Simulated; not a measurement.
# CaI: a trial structure relaxed, part 2 of 2

The task: take a trial cell of CaI to zero force and stress.

DFT PBE, scalar-relativistic, plane waves, PAW. The steps go on from the part before.

## (4) Relaxation on the finer mesh

The end of the coarse run is made exact in the group found at a tolerance of 0.06 Å and reduced to its primitive cell.

input.yaml

```yaml
crystal:
  lattice:
    - [4.4248012789, 0.0, 0.0]
    - [-2.2124006395, 3.8319903142, 0.0]
    - [0.0, 0.0, 5.9576358008]
  atoms:
    - { symbol: Ca, position: [0.0, 0.0, 0.5] }
    - { symbol: I, position: [0.0, 0.0, 0.0] }
basis:
  ecutwfc: 420
kpoints:
  mp_grid: { grid: [15, 15, 10] }
hamiltonian:
  xc: pbe
scf:
  occupations: { method: gaussian, width: 0.1 }
output:
  forces: true
  stress: true
  eigenvalues: true
relax:
  adjacent_minimum: "off"
  f_tol: 0.01
  max_steps: 80
  cell: { stress_tol: 0.05 }
```

The run is started by

```bash
dft run input.yaml --threads 1 --pin off --max-ram 2048MiB --backend cpu --events-out ev --progress --plain --runs-dir out
```

Standard output (excerpt; [...] marks lines left out):

```text
Warning: RAYON_NUM_THREADS=1 ignored (pool sized by the plan → 1); use --threads N
[...]
Pseudopotentials: kind: paw
Pseudopotential: Ca, paw, valence charge 10, recommended cutoff 420 eV (normal), Ca.paw
Pseudopotential: I, paw, valence charge 17, recommended cutoff 420 eV (normal), I.paw
Functional definition: PBE
[...]
Crystal: 2 atoms, lattice volume = 101.016 Å³
Basis set: ecut = 420 eV, 1993 PW (Γ), exchange–correlation on 60×60×80 points (8 copies of the dense FFT grid, shifted against one another)
Bands: 18, of which v1, the nominal top of the filled ones, is band 14 counted from 1 (13 counted from 0)
Symmetry: 24 space group operations
Space group: P6/mmm (ITA 191), of the structure as read, at distance tolerance 4.7e-5 Å
k-points: 162 of 2250
[...]
SCF iter   1: F=—  HF=-9331.209678 eV  |F-HF|=—  |Δ(HF+E_count)|=         —  Δρ=1.52e-3  dr2=7.24e-3  ethr=1.77e-3  ⟨swp⟩=8.5  Hψ=19943  notcnv=0
[...]
  atom   2  I     -0.00000000     0.00000000     0.00000000
[...]
--- Stress (GPa, compression-positive) ---
        0.022096       0.000000       0.000000
        0.000000       0.022096       0.000000
        0.000000       0.000000       0.039686
  P = ⅓ Tr σ = 0.0280 GPa (0.280 kbar)
--- Band table (eV; the first three rows and the last of 162) ---
  k-point 0: bands = ["-41.0532", "-41.0222", "-41.0222", "-40.9625", "-40.9625", "-38.2951", "-19.3161", "-19.3161", "-19.2057", "-8.8699", "0.5159", "2.4100", "2.4100", "2.6206", "6.2551", "6.2551", "6.7501", "6.7501"]
[...]
--- Relaxed structure (1 steps of the walk, 1 accepted, 1 SCFs on fresh bases) ---
  F+E_penalty+E_count = -9331.20810578 eV   max|allowed force component| = 2.054e-32 eV/Å   (the final SCF, on the basis selected at the relaxed cell)
  cell:  # Å, volume = 101.0165 Å³
    - [4.4248012788854085, 2.8867494061178466e-11, 0.0]
    - [-2.2124006394677043, 3.8319903141982032, 0.0]
    - [0.0, 0.0, 5.9576358008]
  atoms:
    - { symbol: Ca, position: [0.0, 0.0, 0.5] }
    - { symbol: I, position: [0.0, 0.0, 0.0] }
```

Run time: 23 s. Hardware: 1 thread of Intel Xeon Platinum 8375C at 2.90GHz (Ice Lake), shared host; peak memory 0.57 GiB.

Step by step:

| step | E - E(step 1) (eV/cell) | largest force component (eV/Å) | pressure (GPa) | volume (Å³) |
| --- | --- | --- | --- | --- |
| 1 | 0.0000 | 0.0000 | 0.03 | 101.02 |
| 2 | 0.0000 | 0.0000 | 0.03 | 101.02 |

Step 1 is the start. Step 2 repeats the geometry before it on a plane-wave basis chosen anew for that cell, so its energy need not be comparable with the rows above.

|  | before | after | change |
| --- | --- | --- | --- |
| a (Å) | 4.425 | 4.425 | 0.0 % |
| b (Å) | 4.425 | 4.425 | 0.0 % |
| c (Å) | 5.958 | 5.958 | 0.0 % |
| volume (Å³/atom) | 50.51 | 50.51 | 0.0 % |
| shortest distance (Å) | 2.979 | 2.979 | 0.0 % |
| space group (0.01 Å) | P6/mmm | P6/mmm | same |

Forces and stress were held to the start's 24 operations: a distortion of lower symmetry was not tested.

## (5) Changed: xc rpbe, n_extra_bands 16, mixing.algorithm anderson, mixing.beta 0.05, ecutwfc left out

input.yaml

```yaml
crystal:
  lattice:
    - [4.4248012789, 0.0, 0.0]
    - [-2.2124006395, 3.8319903142, 0.0]
    - [0.0, 0.0, 5.9576358008]
  atoms:
    - { symbol: Ca, position: [0.0, 0.0, 0.5] }
    - { symbol: I, position: [0.0, 0.0, 0.0] }
kpoints:
  mp_grid: { grid: [15, 15, 10] }
hamiltonian:
  xc: rpbe
scf:
  occupations: { method: gaussian, width: 0.1 }
  n_extra_bands: 16
  mixing: { algorithm: anderson, beta: 0.05 }
output:
  forces: true
  eigenvalues: true
  stress: true
```

The run is started by

```bash
dft run input.yaml --threads 1 --pin off --max-ram 2048MiB --backend cpu --events-out ev --progress --plain --runs-dir out
```

Standard output (excerpt; [...] marks lines left out):

```text
Warning: RAYON_NUM_THREADS=1 ignored (pool sized by the plan → 1); use --threads N
scf.n_extra_bands = 16 over 14 filled bands (N_el = 27.0): the run solves 30 bands
[...]
[... 3 set-up lines as earlier in the session ...]
Functional definition: RPBE
[...]
Crystal: 2 atoms, lattice volume = 101.016 Å³
Basis set: ecut = 420 eV, 1993 PW (Γ), exchange–correlation on 60×60×80 points (8 copies of the dense FFT grid, shifted against one another)
Bands: 30, of which v1, the nominal top of the filled ones, is band 14 counted from 1 (13 counted from 0)
[... 2 set-up lines as earlier in the session ...]
k-points: 162 of 2250
[...]
SCF iter   1: F=—  HF=-9344.717347 eV  |F-HF|=—  |Δ(HF+E_count)|=         —  Δρ=2.27e-3  dr2=1.55e-2  ethr=1.77e-3  ⟨swp⟩=8.6  Hψ=32651  notcnv=0  defer=371
[...]
SCF iter  13: F=-9344.715306 eV  HF=-9344.715306 eV  |F-HF|=1.35e-8  |Δ(HF+E_count)|=   4.18e-7  Δρ=4.14e-6  dr2=1.80e-8  ethr=3.70e-10  ⟨swp⟩=9.8  Hψ=30160  notcnv=0
[...]
SCF converged after 13 iterations
Stability not checked: this state was not tested for a lower state beside it, because the mixer in use, unlike msr1, does not test its closes by its own steps (another_mixer; see scf.mixing.algorithm and scf.lower_state_search)
Free energy (F): -9344.715306 eV
[...]
E sigma→0 (E₀):  -9344.712075 eV
Entropy (-TS):   -0.006462 eV (-3.231 meV/atom)
Fermi energy:    4.417489 eV
[...]
--- Forces (eV/Å), atoms counted from 1 ---
  atom   1  Ca     0.00000000     0.00000000     0.00000000
  atom   2  I      0.00000000     0.00000000     0.00000000
[...]
--- Stress (GPa, compression-positive) ---
        0.705631       0.000000       0.000000
        0.000000       0.705631       0.000000
        0.000000       0.000000       1.295143
  P = ⅓ Tr σ = 0.9021 GPa (9.021 kbar)
--- Band table (eV; the first three rows and the last of 162) ---
[...]
```

Run time: 18 s. Hardware: 1 thread of Intel Xeon Platinum 8375C at 2.90GHz (Ice Lake), shared host; peak memory 0.64 GiB.

| run | ending | energy change | pressure (GPa) | gap (eV) | force (eV/Å) | cycles | time |
| --- | --- | --- | --- | --- | --- | --- | --- |
| step 4 | converged | - | 0.0 | 0.00 | 0.00 | - | 23 s |
| variant | converged | not comparable | 0.9 | 0.00 | 0.00 | 13 | 18 s |

After a change of functional the difference of the totals has no physical meaning; the pressure goes from 0.0 to 0.9 GPa. At this fixed cell a higher pressure means that this functional prefers a larger volume than the reference.

## (6) What came out

The summary covers parts 1 to 2. Changes of volume or cell count from the first structure of part 1.

| quantity | value |
| --- | --- |
| symmetry at the end (tolerance 0.05 Å) | space group P6/mmm (No. 191) |
| conventional cell | a = 4.425 Å, b = 4.425 Å, c = 5.958 Å, α = 90.00°, β = 90.00°, γ = 120.00° |
| volume | 50.51 Å³/atom |
| energy over the elements | -0.72 eV/atom |
| gap on the mesh | none (metal) |

In words: The space group P6/mmm (No. 191) is kept, and the volume per atom grows by 23.8 % from the first guess. A negative formation energy is needed for stability but isn't enough; other structures and compounds were not set against it here. No finished test with a distortion of lower symmetry is shown, so the end may be a saddle point. Spin-orbit coupling is left out for I. The final runs have no spin polarisation, so no magnetic state was tried and one may lie lower.
